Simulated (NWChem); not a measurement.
System: C2HF3; SMILES FC=C(F)F

Program: NWChem. Pople sets run with spherical d functions. Structure relaxed at the PBE0/def2-SVP level. Total energies compare along this basis series because the functional is fixed.

```json
[
 {"level": "B3LYP/STO-3G", "basis functions": "26", "energy (Ha)": "-370.9593", "highest occupied level (eV)": "-3.19", "orbital gap (eV)": "7.20", "dipole (D)": "0.47"},
 {"level": "B3LYP/3-21G", "basis functions": "47", "energy (Ha)": "-374.2271", "highest occupied level (eV)": "-6.71", "orbital gap (eV)": "7.50", "dipole (D)": "1.14"},
 {"level": "B3LYP/6-31G*", "basis functions": "72", "energy (Ha)": "-376.2682", "highest occupied level (eV)": "-6.77", "orbital gap (eV)": "7.63", "dipole (D)": "1.08"},
 {"level": "B3LYP/6-31+G*", "basis functions": "92", "energy (Ha)": "-376.2993", "highest occupied level (eV)": "-7.38", "orbital gap (eV)": "7.34", "dipole (D)": "1.33"},
 {"level": "B3LYP/def2-SVP", "basis functions": "75", "energy (Ha)": "-375.9968", "highest occupied level (eV)": "-7.08", "orbital gap (eV)": "7.58", "dipole (D)": "1.15"},
 {"level": "B3LYP/def2-SVPD", "basis functions": "117", "energy (Ha)": "-376.0277", "highest occupied level (eV)": "-7.47", "orbital gap (eV)": "7.48", "dipole (D)": "1.26"},
 {"level": "B3LYP/def2-TZVP", "basis functions": "161", "energy (Ha)": "-376.4552", "highest occupied level (eV)": "-7.30", "orbital gap (eV)": "7.55", "dipole (D)": "1.20"},
 {"level": "B3LYP/6-311++G**", "basis functions": "117", "energy (Ha)": "-376.4062", "highest occupied level (eV)": "-7.47", "orbital gap (eV)": "7.25", "dipole (D)": "1.34"},
 {"level": "B3LYP/aug-cc-pVTZ", "basis functions": "253", "energy (Ha)": "-376.4422", "highest occupied level (eV)": "-7.37", "orbital gap (eV)": "7.03", "dipole (D)": "1.21"}
]
```
